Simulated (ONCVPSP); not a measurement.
# An ONCV potential for O, from input to tests

Do these settings give a usable potential? It is generated, then checked for transferability, scattering, ghosts and hardness.

Program: ONCVPSP 4.0.1.1 (patched build). Reference atom: PBE, scalar-relativistic, spherical and spin-unpolarised. All values are calculated.

## 1. The atom and the settings

Typed settings, in words:

```
element                 : oxygen (O, Z = 8)
type                    : optimised norm-conserving Vanderbilt (ONCV)
frozen core             : [He]
valence charge          : 6
reference configuration : 2s2 2p4
partial waves           : 2s: rc 0.90 bohr, ncon 4, nbas 7, qcut 5.9 1/bohr, 1 projector; 2p: rc 1.10 bohr, ncon 5, nbas 8, qcut 10.6 1/bohr, 1 projector; d scattering state at 0.13 Ha: rc 0.95 bohr, ncon 4, nbas 8, qcut 9.7 1/bohr, 1 projector
local potential         : polynomial inside 0.90 bohr (lpopt 5, dvloc0 -1 Ha)
core correction         : Teter function, fcfact 2, rcfact 1.2
```

An earlier all-electron run gives the scale for the radii.

All-electron outer shells of the reference configuration (PBE, scalar-relativistic, ld1.x):

| shell | level (eV) | outermost node (bohr) | outermost maximum (bohr) |
| --- | --- | --- | --- |
| 1s | -514.70 | – | 0.13 |
| 2s | -23.96 | 0.28 | 0.87 |
| 2p | -9.03 | – | 0.82 |

## 2. Generation

O.dat reads:

```
# ATOM AND REFERENCE CONFIGURATION
# atsym  z   nc   nv     iexc    psfile
  O 8.00    1    2        4      upf
#
#   n    l    f
    1    0    2.00
    2    0    2.00
    2    1    4.00
#
# PSEUDOPOTENTIAL AND OPTIMIZATION
# lmax
    2
#
#   l,   rc,      ep,       ncon, nbas, qcut
    0    0.90    0.00    4    7    5.90
    1    1.10    0.00    5    8   10.60
    2    0.95    0.13    4    8    9.70
#
# LOCAL POTENTIAL
# lloc, lpopt,  rc(5),   dvloc0
    4    5    0.90   -1.00
#
# VANDERBILT-KLEINMAN-BYLANDER PROJECTORs
# l, nproj, debl
    0    1    1.90
    1    1    3.50
    2    1    2.10
#
# MODEL CORE CHARGE
# icmod, fcfact, rcfact
    3    2.00    1.20
#
# LOG DERIVATIVE ANALYSIS
# epsh1, epsh2, depsh
   -2.00    5.00    0.02
#
# OUTPUT GRID
# rlmax, drl
    6.00    0.01
#
# TEST CONFIGURATIONS
# ncnf
    4
# nvcnf
#   n    l    f
    2
    2    0    2.00
    2    1    3.00
#
    2
    2    0    2.00
    2    1    2.00
#
    2
    2    0    2.00
    2    1    1.00
#
    2
    2    0    0.00
    2    1    6.00
#
```

Launch:

```console
oncvpsp.x < O.dat > O.out
```

What the program wrote to O.out (without the consistency checks and plot data):

```text
ONCVPSP  (Optimized Norm-Conservinng Vanderbilt PSeudopotential)
scalar-relativistic version 4.0.1.1, modified

#   n    l    f        energy (Ha)
    1    0    2.00    -1.8914769E+01
    2    0    2.00    -8.8057190E-01
    2    1    4.00    -3.3186936E-01

Reference configufation results
  iterations    20
  all-electron total energy (Ha)   -7.50018258D+01

Begin loop to  construct optimized pseudo wave functions
and semi-local pseudopoentials for all angular momenta

Calculating optimized projector #   1

 for l=   0

    Fraction of norm inside rc  0.366182
    Optimizing pswf for qcut=   5.91 a_B^-1,  ecut=  17.45 Ha
    Residual kinetic energy error=  2.06D-02 Ha

    Energy error per electron        Cutoff
         Ha          eV             Ha
         0.01000     0.27211       23.50
         0.00100     0.02721      124.22
         0.00010     0.00272      153.44
         0.00001     0.00027      210.45

Calculating optimized projector #   1

 for l=   1

    Fraction of norm inside rc  0.498557
    Optimizing pswf for qcut=  10.59 a_B^-1,  ecut=  56.07 Ha
    Residual kinetic energy error=  1.77D-04 Ha

    Energy error per electron        Cutoff
         Ha          eV             Ha
         0.01000     0.27211       36.12
         0.00100     0.02721       47.71
         0.00010     0.00272       72.34
         0.00001     0.00027      148.85

   Wellstate for l =  2  n =  3
     eigenvalue =   0.1300
     asymptotic potential =   0.6300
     half-point radius = 16.5281

Calculating optimized projector #   1

 for l=   2

    Fraction of norm inside rc  0.000050
    Optimizing pswf for qcut=   9.70 a_B^-1,  ecut=  47.02 Ha
    Residual kinetic energy error=  2.12D-08 Ha

    Energy error per electron        Cutoff
         Ha          eV             Ha
         0.01000     0.27211        0.31
         0.00100     0.02721        0.82
         0.00010     0.00272        3.66
         0.00001     0.00027       11.33

Construct Vanderbilt / Kleinmman-Bylander projectors

Model core correction analysis
  based on d2Exc/dn_idn_j

d2excae - all-electron derivatives

   -5.340139D-02   -4.550065D-02
   -4.550282D-02   -4.343596D-02

d2excps - pseudofunction derivatives with no core correction

   -5.246601D-02   -4.714106D-02
   -4.714253D-02   -4.580541D-02

rms 2nd derivative error    1.722555E-03

rmatch, rhocmatch    0.3737   12.2679

Teter function model core charge with specified parameters

d2excps - pseudofunction derivatives with core correction

   -5.177549D-02   -4.690294D-02
   -4.690387D-02   -4.586361D-02

rms 2nd derivative error    1.765388E-03

Pseudoatom total energy  -15.787608

Diagnostic tests using Vanderbilt-Kleinman-Bylander pseudopotentials
  1 or more projectors used as specified by nproj input data

   l    rcore       rmatch      e in        delta e   norm test  slope test

   0   0.9004558   0.9277956  -0.8805719  -0.0000193   0.9999980   1.0000779

   1   1.1035545   1.1370608  -0.3318694  -0.0000060   0.9999988   1.0000185

   2   0.9502639   0.9791160   0.1300000   0.0000513   1.0000020   1.0000020

 Testing for bound ghosts
   n   l    E NL Schr. Eq   E Basis Diag.   E Cutoff

   1   0       -0.880591       -0.840073    154.18

   2   1       -0.331875       -0.306025    181.76

 Testing for highly-localized positive-energy ghosts
       l    <radius>/rc     E Basis Diag.   E Cutoff

Test configuration 0

   n   l     f        eae           eps        diff
   1   0  2.0000  -18.91476935
   2   0  2.0000   -0.88057190   -0.88059118   -1.93D-05
   2   1  4.0000   -0.33186936   -0.33187539   -6.03D-06

    Total energies and differences
      AE_ref= -7.50018258D+01  AE_tst= -7.50018258D+01  dif=  0.00D+00
      PS_ref= -1.57876080D+01  PS_tst= -1.57876080D+01  dif= -2.31D-14
      PSP excitation error=  2.31D-14

Test configuration 1

   n   l     f        eae           eps        diff
   1   0  2.0000  -19.60819054
   2   0  2.0000   -1.45761465   -1.45802111   -4.06D-04
   2   1  3.0000   -0.89851879   -0.89776607    7.53D-04

    Total energies and differences
      AE_ref= -7.50018258D+01  AE_tst= -7.43980121D+01  dif=  6.04D-01
      PS_ref= -1.57876080D+01  PS_tst= -1.51840095D+01  dif=  6.04D-01
      PSP excitation error=  2.15D-04

Test configuration 2

   n   l     f        eae           eps        diff
   1   0  2.0000  -20.49678569
   2   0  2.0000   -2.14418580   -2.14426268   -7.69D-05
   2   1  2.0000   -1.58911092   -1.58461025    4.50D-03

    Total energies and differences
      AE_ref= -7.50018258D+01  AE_tst= -7.31637494D+01  dif=  1.84D+00
      PS_ref= -1.57876080D+01  PS_tst= -1.39519319D+01  dif=  1.84D+00
      PSP excitation error=  2.40D-03

Test configuration 3

   n   l     f        eae           eps        diff
   1   0  2.0000  -21.56493167
   2   0  2.0000   -2.92121457   -2.91802143    3.19D-03
   2   1  1.0000   -2.38713604   -2.37084512    1.63D-02

    Total energies and differences
      AE_ref= -7.50018258D+01  AE_tst= -7.11841145D+01  dif=  3.82D+00
      PS_ref= -1.57876080D+01  PS_tst= -1.19816215D+01  dif=  3.81D+00
      PSP excitation error=  1.17D-02

Test configuration 4

   n   l     f        eae           eps        diff
   1   0  2.0000  -18.96613814
   2   1  6.0000   -0.36181493   -0.36221861   -4.04D-04

    Total energies and differences
      AE_ref= -7.50018258D+01  AE_tst= -7.39016784D+01  dif=  1.10D+00
      PS_ref= -1.57876080D+01  PS_tst= -1.46901558D+01  dif=  1.10D+00
      PSP excitation error=  2.70D-03
```

Run time: 1.9 s. Hardware: 1 thread of Neoverse-V2, shared host.

All-electron and pseudo partial waves u(r) = r·R(r), from the program's wave files:

```tsv
r (bohr)	2p AE	2p PS
0.055	0.0372	0.0182
0.110	0.1206	0.0702
0.165	0.2229	0.1504
0.220	0.3286	0.2504
0.275	0.4290	0.3606
0.330	0.5194	0.4717
0.385	0.5980	0.5756
0.440	0.6645	0.6656
0.495	0.7193	0.7377
0.550	0.7629	0.7902
0.605	0.7962	0.8245
0.660	0.8200	0.8437
0.715	0.8355	0.8520
0.770	0.8439	0.8533
0.825	0.8460	0.8504
0.880	0.8430	0.8445
0.935	0.8357	0.8360
0.990	0.8248	0.8248
1.045	0.8110	0.8110
1.100	0.7949	0.7949
1.155	0.7771	0.7771
1.210	0.7578	0.7578
1.265	0.7376	0.7376
1.320	0.7166	0.7166
1.375	0.6951	0.6951
1.430	0.6734	0.6734
```

Densities times 4π (e/bohr³); a dash where the program caps the true core:

```tsv
r (bohr)	pseudo valence	true core	model core
0.055	3.062	–	23.39
0.165	6.291	–	15.9
0.275	10.08	53.17	7.125
0.385	12.14	10.42	1.941
0.495	12.12	2.1	0.2628
0.605	10.79	0.4366	0.008712
0.715	8.898	0.09217	0.0003788
0.825	6.953	0.01979	0.0001484
0.935	5.294	0.004296	1.226e-05
1.045	3.974	0.0009423	1.04e-05
1.155	2.952	0.0002099	9.843e-07
1.265	2.18	4.692e-05	1.344e-06
1.375	1.607	1.061e-05	0
```

## 3. The configuration tests of the same run

The tests as a table, with energies relative to 2s2 2p4.

| valence configuration | charge | ΔE all-electron (eV) | error AE − PS (meV) |
| --- | --- | --- | --- |
| 2s2 2p3 | +1 | 16.431 | +5.9 |
| 2s2 2p2 | +2 | 50.017 | +65 |
| 2s2 2p1 | +3 | 103.885 | +318 |
| 2s0 2p6 | 0 | 29.937 | +73 |

## 4. Does it scatter like the atom?

Taken from the files of the generation run. The phase is arctan(r·R′/R) of the radial function R, unwrapped, with energies in Ha. A pole is an energy at which the radial function vanishes at the test radius. The pseudo phase is shifted by a multiple of π to meet the all-electron one at the reference energy. Levels narrower than the energy grid can be missing from the poles. The last column is the largest difference on the grid between −0.5 and +0.5 Ha.

| channel | radius (bohr) | reference (Ha) | poles AE | poles PS | window around the reference with phases within 0.05 rad (Ha) | largest difference near zero (rad) |
| --- | --- | --- | --- | --- | --- | --- |
| s | 0.91 | -0.88 | none | 4.60 | the whole range | 0.003 |
| p | 1.12 | -0.33 | 1.84 | 1.87 | below 4.7 | 0.001 |
| d | 0.96 | 0.13 | none | none | the whole range | 0.000 |

Phases (rad) along the scan:

```tsv
E (Ha)	s AE	s PS	d AE	d PS
-1.98	-0.372	-0.376	1.048	1.048
-1.62	-0.546	-0.548	1.020	1.020
-1.26	-0.701	-0.701	0.988	0.988
-0.90	-0.832	-0.832	0.951	0.951
-0.54	-0.943	-0.943	0.908	0.908
-0.18	-1.035	-1.036	0.859	0.859
0.18	-1.112	-1.114	0.802	0.802
0.54	-1.177	-1.180	0.735	0.735
0.90	-1.232	-1.237	0.655	0.655
1.26	-1.280	-1.286	0.560	0.560
1.62	-1.321	-1.329	0.447	0.448
1.98	-1.357	-1.367	0.316	0.316
2.34	-1.389	-1.402	0.165	0.166
2.70	-1.418	-1.433	-0.001	0.000
3.06	-1.444	-1.462	-0.175	-0.174
3.42	-1.467	-1.489	-0.348	-0.347
3.78	-1.489	-1.515	-0.510	-0.508
4.14	-1.510	-1.540	-0.654	-0.653
4.50	-1.529	-1.564	-0.780	-0.778
4.86	-1.547	-1.588	-0.886	-0.885
```

## 5. Plane-wave cutoff and ghosts

From the same output: the cutoffs (Ha) at which the residual kinetic energy of the hardest occupied pseudo-wave falls to 1 and 0.1 mHa per electron are 124 Ha and 153 Ha.

The program's own ghost test: no bound ghost flagged; no localised positive-energy state flagged.

Cutoff (Ha) at which the first wave of each channel reaches a given error (Ha per electron):

```tsv
error	s	p	d
1.0e-02	23.5	36.1	0.3
3.2e-03	71.5	42.2	0.5
1.0e-03	124.2	47.7	0.8
3.2e-04	140.5	53.2	1.7
1.0e-04	153.4	72.3	3.7
3.2e-05	165.4	129.9	6.8
1.0e-05	210.5	148.9	11.3
```

## 6. Summary of results

| quantity | value |
| --- | --- |
| cutoffs for 1 and 0.1 mHa per electron, occupied waves | 124 Ha and 153 Ha |
| bound ghosts | none found |
| GHOST(+) flags | none at low energy |
| largest test error (AE − PS) | +318 meV, for 2s2 2p1 |
| largest phase difference near zero energy, channels read | 0.003 rad |
| rms error of d²Exc/dn², without and with the model core | 1.72 and 1.77 mHa |

By total energies transferability is poor: the largest error is 318 meV on 103.9 eV, for 2s2 2p1. That test lies far up in energy; among those under 40 eV, nearer to bonding, the largest error is 73 meV. The potential is very hard: the looser tolerance needs 124 Ha. At the looser tolerance the 2s wave is the slowest; 2p needs 48 Ha. No bound ghost shows below the valence levels. Near zero energy the phases of the channels with partial waves agree within 0.003 rad. All of this concerns the isolated atom, not yet a solid.
